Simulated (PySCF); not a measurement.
# 1-chloro-3,3-dimethylbutane (C₆H₁₃Cl): runs on many settings, part 3 of 3

PySCF 2.14.0. Atoms count from 0. Earlier steps stand in the parts before.

### 6 Spin-spin couplings: HSE06/def2-SVPD in cyclohexane

The job: settings as JSON, then the geometry in Å.

```
{"job": {"kind": "j", "xc": "HSE06", "basis": "def2-SVPD", "solvent": "cyclohexane", "scf": {"level_shift": 0.3, "guess": "vsap"}}, "charge": 0, "multiplicity": 1}
C     -1.264979     0.851561    -1.158264
C     -0.446036     0.076573    -0.120541
C     -0.772946    -1.413158    -0.244037
C     -0.821638     0.571932     1.277854
C      1.044062     0.338988    -0.416543
C      2.013124    -0.338790     0.537961
Cl     3.695415     0.042937     0.064373
H     -1.022650     0.519776    -2.165125
H     -2.329092     0.697771    -0.995426
H     -1.060194     1.917359    -1.090500
H     -0.278692    -1.990807     0.532891
H     -1.845055    -1.568846    -0.146887
H     -0.460022    -1.795199    -1.212956
H     -1.898912     0.512671     1.415897
H     -0.518273     1.607570     1.412954
H     -0.350656    -0.031408     2.049829
H      1.223694     1.415868    -0.381321
H      1.262457     0.001504    -1.432257
H      1.897268     0.018102     1.559972
H      1.927979    -1.423726     0.509089
```

With the program's defaults for keys left out, this is: HSE06/def2-SVPD indirect spin-spin coupling, non-relativistic, IEF-PCM cyclohexane.

The log of the run:

```text
final grid: 148832 points
cycle   1  E = -690.6367345109  dE =  2.480e+00  |g| = 3.999e+00  |ddm| = 3.692e+01
cycle   2  E = -671.3244051153  dE =  1.931e+01  |g| = 8.113e+00  |ddm| = 3.682e+01
cycle   3  E = -694.9456019615  dE = -2.362e+01  |g| = 1.916e+00  |ddm| = 1.875e+01
cycle   4  E = -695.7990193125  dE = -8.534e-01  |g| = 8.169e-01  |ddm| = 8.102e+00
cycle   5  E = -695.9358853624  dE = -1.369e-01  |g| = 3.794e-01  |ddm| = 2.470e+00
cycle   6  E = -695.9717642392  dE = -3.588e-02  |g| = 1.704e-01  |ddm| = 1.061e+00
cycle   7  E = -695.9796044281  dE = -7.840e-03  |g| = 4.065e-02  |ddm| = 4.494e-01
cycle   8  E = -695.9801732182  dE = -5.688e-04  |g| = 1.069e-02  |ddm| = 1.504e-01
cycle   9  E = -695.9802241828  dE = -5.096e-05  |g| = 3.991e-03  |ddm| = 6.173e-02
cycle  10  E = -695.9802317934  dE = -7.611e-06  |g| = 1.304e-03  |ddm| = 2.257e-02
cycle  11  E = -695.9802329159  dE = -1.122e-06  |g| = 5.732e-04  |ddm| = 1.070e-02
cycle  12  E = -695.9802331380  dE = -2.221e-07  |g| = 2.525e-04  |ddm| = 4.731e-03
cycle  13  E = -695.9802331832  dE = -4.519e-08  |g| = 1.137e-04  |ddm| = 2.013e-03
cycle  14  E = -695.9802331928  dE = -9.578e-09  |g| = 5.103e-05  |ddm| = 8.771e-04
cycle  15  E = -695.9802331948  dE = -2.011e-09  |g| = 2.251e-05  |ddm| = 4.008e-04
cycle  16  E = -695.9802331952  dE = -4.331e-10  |g| = 1.002e-05  |ddm| = 1.785e-04
level shift removed, Fock matrix diagonalised once more
converged SCF energy = -695.9802331952

Indirect spin-spin couplings (Hz)
  i      j    bonds     total        FC       PSO       DSO        SD
  0 C    1 C    1     73.426    73.611    -0.441     0.256         -
  0 C    2 C    2     -0.534    -0.376    -0.178     0.020         -
  0 C    3 C    2     -0.528    -0.370    -0.177     0.020         -
  0 C    4 C    2      1.004     1.121    -0.164     0.046         -
  0 C    5 C    3      7.748     7.742     0.052    -0.046         -
  0 C    7 H    1    153.384   151.697     0.911     0.776         -
  0 C    8 H    1    155.270   153.588     0.910     0.772         -
  0 C    9 H    1    153.275   151.588     0.911     0.776         -
  0 C   10 H    3     10.474    10.620     0.281    -0.427         -
  0 C   11 H    3      3.609     3.606    -0.076     0.079         -
  0 C   12 H    3      2.175     2.191    -0.048     0.032         -
  0 C   13 H    3      3.834     3.827    -0.082     0.089         -
  0 C   14 H    3      1.992     2.013    -0.043     0.023         -
  0 C   15 H    3     10.431    10.577     0.280    -0.426         -
  0 C   16 H    3      3.082     3.047    -0.109     0.145         -
  0 C   17 H    3      2.821     2.789    -0.103     0.135         -
  0 C   18 H    4     -0.408    -0.364     0.172    -0.215         -
  0 C   19 H    4     -0.399    -0.355     0.175    -0.220         -
  1 C    2 C    1     73.959    74.111    -0.412     0.260         -
  1 C    3 C    1     73.844    73.990    -0.406     0.260         -
  1 C    4 C    1     70.003    70.193    -0.489     0.299         -
  1 C    5 C    2     -0.195    -0.150    -0.113     0.068         -
  1 C    7 H    2     -5.935    -5.967     0.017     0.015         -
  1 C    8 H    2     -5.672    -5.711     0.027     0.012         -
  1 C    9 H    2     -5.952    -5.984     0.016     0.016         -
  1 C   10 H    2     -5.976    -6.007    -0.004     0.034         -
  1 C   11 H    2     -6.065    -6.109     0.018     0.025         -
  1 C   12 H    2     -6.081    -6.122     0.010     0.030         -
  1 C   13 H    2     -6.130    -6.174     0.018     0.027         -
  1 C   14 H    2     -6.033    -6.076     0.012     0.031         -
  1 C   15 H    2     -5.941    -5.973    -0.003     0.034         -
  1 C   16 H    2     -6.413    -6.492    -0.055     0.134         -
  1 C   17 H    2     -6.450    -6.528    -0.056     0.135         -
  1 C   18 H    3      1.374     1.320    -0.087     0.141         -
  1 C   19 H    3      1.448     1.392    -0.091     0.147         -
  2 C    3 C    2      0.417     0.574    -0.177     0.020         -
  2 C    4 C    2     -0.779    -0.658    -0.160     0.039         -
  2 C    5 C    3      3.030     3.040    -0.051     0.042         -
  2 C    7 H    3      2.643     2.643    -0.055     0.055         -
  2 C    8 H    3      2.921     2.923    -0.055     0.052         -
  2 C    9 H    3      9.980    10.130     0.284    -0.434         -
  2 C   10 H    1    154.103   152.352     0.934     0.817         -
  2 C   11 H    1    155.652   153.941     0.926     0.785         -
  2 C   12 H    1    152.184   150.465     0.920     0.799         -
  2 C   13 H    3      1.820     1.829    -0.034     0.025         -
  2 C   14 H    3      9.723     9.857     0.293    -0.427         -
  2 C   15 H    3      3.560     3.536    -0.070     0.094         -
  2 C   16 H    3      7.610     7.737     0.272    -0.399         -
  2 C   17 H    3      2.651     2.601    -0.062     0.112         -
  2 C   18 H    4     -0.175    -0.169     0.048    -0.055         -
  2 C   19 H    4      0.381     0.255    -0.208     0.335         -
  3 C    4 C    2     -0.831    -0.711    -0.159     0.039         -
  3 C    5 C    3      3.225     3.230    -0.049     0.044         -
  3 C    7 H    3     10.002    10.151     0.285    -0.434         -
  3 C    8 H    3      2.937     2.941    -0.054     0.050         -
  3 C    9 H    3      2.664     2.663    -0.056     0.058         -
  3 C   10 H    3      3.375     3.355    -0.065     0.085         -
  3 C   11 H    3      1.985     1.990    -0.040     0.034         -
  3 C   12 H    3      9.792     9.927     0.293    -0.428         -
  3 C   13 H    1    156.058   154.347     0.925     0.786         -
  3 C   14 H    1    151.771   150.048     0.921     0.801         -
  3 C   15 H    1    154.060   152.311     0.932     0.817         -
  3 C   16 H    3      2.468     2.423    -0.054     0.100         -
  3 C   17 H    3      7.593     7.720     0.272    -0.399         -
  3 C   18 H    4      0.400     0.269    -0.209     0.340         -
  3 C   19 H    4     -0.178    -0.177     0.037    -0.038         -
  4 C    5 C    1     78.897    79.501    -0.869     0.265         -
  4 C    7 H    3      2.801     2.748    -0.096     0.149         -
  4 C    8 H    3     10.303    10.416     0.262    -0.374         -
  4 C    9 H    3      2.819     2.768    -0.096     0.147         -
  4 C   10 H    3      1.409     1.405    -0.062     0.066         -
  4 C   11 H    3      8.882     8.992     0.263    -0.373         -
  4 C   12 H    3      3.284     3.235    -0.115     0.163         -
  4 C   13 H    3      8.727     8.837     0.262    -0.372         -
  4 C   14 H    3      3.415     3.363    -0.120     0.171         -
  4 C   15 H    3      1.235     1.233    -0.052     0.054         -
  4 C   16 H    1    161.418   159.724     0.576     1.118         -
  4 C   17 H    1    161.552   159.861     0.574     1.118         -
  4 C   18 H    2     -5.517    -5.464    -0.054     0.001         -
  4 C   19 H    2     -5.503    -5.451    -0.050    -0.001         -
  5 C    8 H    4      4.383     4.419     0.234    -0.270         -
  5 C   10 H    4      0.829     0.583    -0.124     0.369         -
  5 C   11 H    4      0.452     0.457     0.226    -0.231         -
  5 C   13 H    4      0.583     0.586     0.230    -0.234         -
  5 C   15 H    4      0.855     0.600    -0.114     0.369         -
  5 C   16 H    2    -10.084   -10.029    -0.116     0.062         -
  5 C   17 H    2    -10.074   -10.023    -0.108     0.058         -
  5 C   18 H    1    185.377   184.414    -0.082     1.045         -
  5 C   19 H    1    185.335   184.372    -0.082     1.045         -
  7 H    8 H    2    -13.864   -13.458     1.901    -2.306         -
  7 H    9 H    2    -13.811   -13.411     1.893    -2.293         -
  7 H   10 H    4     -0.272     0.136     1.120    -1.528         -
  7 H   11 H    4     -0.179    -0.095     0.246    -0.331         -
  7 H   12 H    4      0.300    -0.077    -1.012     1.390         -
  7 H   14 H    4     -0.434    -0.030     1.105    -1.509         -
  7 H   15 H    4      2.456     2.932     1.356    -1.832         -
  7 H   17 H    4      0.450    -0.104    -1.320     1.874         -
  7 H   18 H    5     -0.203     0.044     0.861    -1.108         -
  8 H    9 H    2    -13.870   -13.465     1.901    -2.306         -
  8 H   10 H    4     -0.285     0.099     1.052    -1.435         -
  8 H   11 H    4      0.305    -0.121    -1.161     1.588         -
  8 H   12 H    4     -0.276    -0.135     0.406    -0.547         -
  8 H   13 H    4      0.306    -0.129    -1.183     1.618         -
  8 H   14 H    4     -0.302    -0.148     0.440    -0.595         -
  8 H   15 H    4     -0.291     0.087     1.037    -1.415         -
  8 H   18 H    5     -0.306    -0.099     0.795    -1.002         -
  8 H   19 H    5     -0.307    -0.099     0.797    -1.004         -
  9 H   10 H    4      2.470     2.946     1.357    -1.833         -
  9 H   12 H    4     -0.389     0.015     1.107    -1.512         -
  9 H   14 H    4      0.299    -0.069    -0.987     1.355         -
  9 H   15 H    4     -0.264     0.148     1.130    -1.542         -
  9 H   16 H    4      0.454    -0.109    -1.343     1.905         -
  9 H   19 H    5     -0.202     0.046     0.862    -1.110         -
 10 H   11 H    2    -14.190   -13.828     1.829    -2.192         -
 10 H   12 H    2    -13.576   -13.211     1.832    -2.197         -
 10 H   13 H    4     -0.256    -0.143     0.336    -0.449         -
 10 H   14 H    4     -0.204     0.171     1.049    -1.425         -
 10 H   15 H    4      0.322    -0.148    -1.263     1.733         -
 10 H   16 H    4     -0.724    -0.322     1.127    -1.530         -
 10 H   17 H    4     -0.290    -0.201     0.387    -0.476         -
 10 H   18 H    5      0.261    -0.001    -0.425     0.687         -
 10 H   19 H    5      0.612    -0.258    -2.110     2.980         -
 11 H   12 H    2    -14.149   -13.762     1.869    -2.256         -
 11 H   13 H    4      0.260    -0.076    -0.930     1.267         -
 11 H   14 H    4     -0.373     0.040     1.138    -1.551         -
 11 H   15 H    4     -0.206    -0.117     0.269    -0.358         -
 11 H   16 H    4      1.156     1.592     1.296    -1.732         -
 11 H   17 H    4     -0.334    -0.020     0.982    -1.296         -
 11 H   18 H    5     -0.171     0.024     0.752    -0.946         -
 11 H   19 H    5     -0.198    -0.080     0.615    -0.732         -
 12 H   13 H    4     -0.423    -0.013     1.130    -1.540         -
 12 H   14 H    4      2.397     2.868     1.356    -1.828         -
 12 H   17 H    4      0.476    -0.081    -1.294     1.851         -
 12 H   18 H    5     -0.179     0.045     0.775    -0.999         -
 12 H   19 H    5      0.385     0.030    -0.659     1.014         -
 13 H   14 H    2    -14.188   -13.802     1.864    -2.249         -
 13 H   15 H    2    -14.177   -13.813     1.829    -2.193         -
 13 H   16 H    4     -0.375    -0.065     0.967    -1.277         -
 13 H   17 H    4      1.111     1.547     1.295    -1.731         -
 13 H   18 H    5     -0.188    -0.064     0.634    -0.759         -
 13 H   19 H    5     -0.173     0.022     0.754    -0.949         -
 14 H   15 H    2    -13.561   -13.197     1.830    -2.194         -
 14 H   16 H    4      0.472    -0.078    -1.275     1.824         -
 14 H   18 H    5      0.432     0.032    -0.777     1.177         -
 15 H   16 H    4     -0.320    -0.203     0.455    -0.571         -
 15 H   17 H    4     -0.738    -0.340     1.118    -1.516         -
 15 H   18 H    5      0.596    -0.249    -2.021     2.866         -
 15 H   19 H    5      0.296    -0.002    -0.510     0.807         -
 16 H   17 H    2    -13.707   -13.657     1.350    -1.400         -
 16 H   18 H    3      3.873     3.670     0.072     0.131         -
 16 H   19 H    3      9.446    10.175     1.752    -2.482         -
 17 H   18 H    3      9.410    10.139     1.752    -2.480         -
 17 H   19 H    3      3.693     3.507     0.105     0.081         -
 18 H   19 H    2    -11.275   -11.132     1.632    -1.775         -
```

Wall time 93 s (1 thread of Intel Xeon Platinum 8488C, shared host); peak memory 1.3 GiB.

This basis has no tight s functions, so the Fermi-contact terms are rough.

Key values: J(C5,H18) 185.4 Hz, J(C4,H16) 161.5 Hz, J(C0,H7) 154.0 Hz (means over like pairs).

### 7 Comparing the runs: NMR shifts

Shifts (ppm), means over like atoms, with basis size and wall time:

| run | C4 | C5 | C1 | C0 | H18 | H16 | H7 | functions | time |
| --- | --- | --- | --- | --- | --- | --- | --- | --- | --- |
| revPBE/def2-SVP | 50.9 | 45.6 | 32.2 | 30.4 | 3.56 | 1.70 | 0.91 | 167 | 30 s |
| KT2/6-311G** | 53.3 | 48.0 | 37.2 | 30.4 | 3.72 | 1.79 | 0.98 | 212 | 99 s |

### 8 Run by run: spin-spin couplings

Couplings (Hz), each a mean over the pairs like the one named, with basis size and wall time:

| run | C5–H18 | C4–H16 | C0–H7 | C0–C1 | C1–C4 | C4–C5 | H7–H8 | functions | time |
| --- | --- | --- | --- | --- | --- | --- | --- | --- | --- |
| LC-wPBE/3-21G | 109.4 | 101.6 | 94.6 | 31.4 | 30.8 | 29.8 | -14.0 | 93 | 28 s |
| HSE06/def2-SVPD in cyclohexane | 185.4 | 161.5 | 154.0 | 73.7 | 70.0 | 78.9 | -13.9 | 251 | 93 s |

### 9 Outcome

The summary covers parts 1 to 3.

| quantity | value |
| --- | --- |
| 13C shifts against TMS (revPBE/def2-SVP, means over atoms taken as alike) | 50.9, 45.6, 32.2, 30.4 ppm |
| 1H shifts against TMS (revPBE/def2-SVP, means over atoms taken as alike) | 3.56, 1.70, 0.91 ppm |
| shieldings of Cl (revPBE/def2-SVP) | Cl6 876.1 ppm |
| largest coupling of the table (LC-wPBE/3-21G) | 1J(C,H) C5–H18, 109.4 Hz |
| range of the shift of C1 | 32.2 to 37.2 ppm |
| range of J(C5,H18), mean over like pairs | 109.4 to 185.4 Hz |
| property runs in this session | 5, of which 0 failed and 1 gave unsound results |

In words: Single values in the summary come from the first run of each kind that ended normally (revPBE/def2-SVP; LC-wPBE/3-21G), which need not be the best level. At revPBE/def2-SVP: The largest span, 374 ppm, is at Cl6, where the paramagnetic term is -267 ppm. In the run at LC-wPBE/3-21G, the largest coupling of the table is C5–H18 (mean over like pairs), 109.4 Hz, of which the Fermi-contact term gives 108.0 Hz. Couplings across rotatable bonds belong to this one conformer; where others are populated, the observed values are averages, and the simulated multiplets take (2 J gauche + J anti)/3 across rotating chain bonds. Among the atoms with a shift in every run: In ppm, C1 moves most: its shift spreads over 5.0 ppm, from 32.2 (revPBE/def2-SVP) to 37.2 (KT2/6-311G**). The coupling C5–H18, as a mean over pairs of its kind, runs from 109.4 Hz (LC-wPBE/3-21G) to 185.4 Hz (HSE06/def2-SVPD in cyclohexane). Couplings from bases without tight functions are rough.
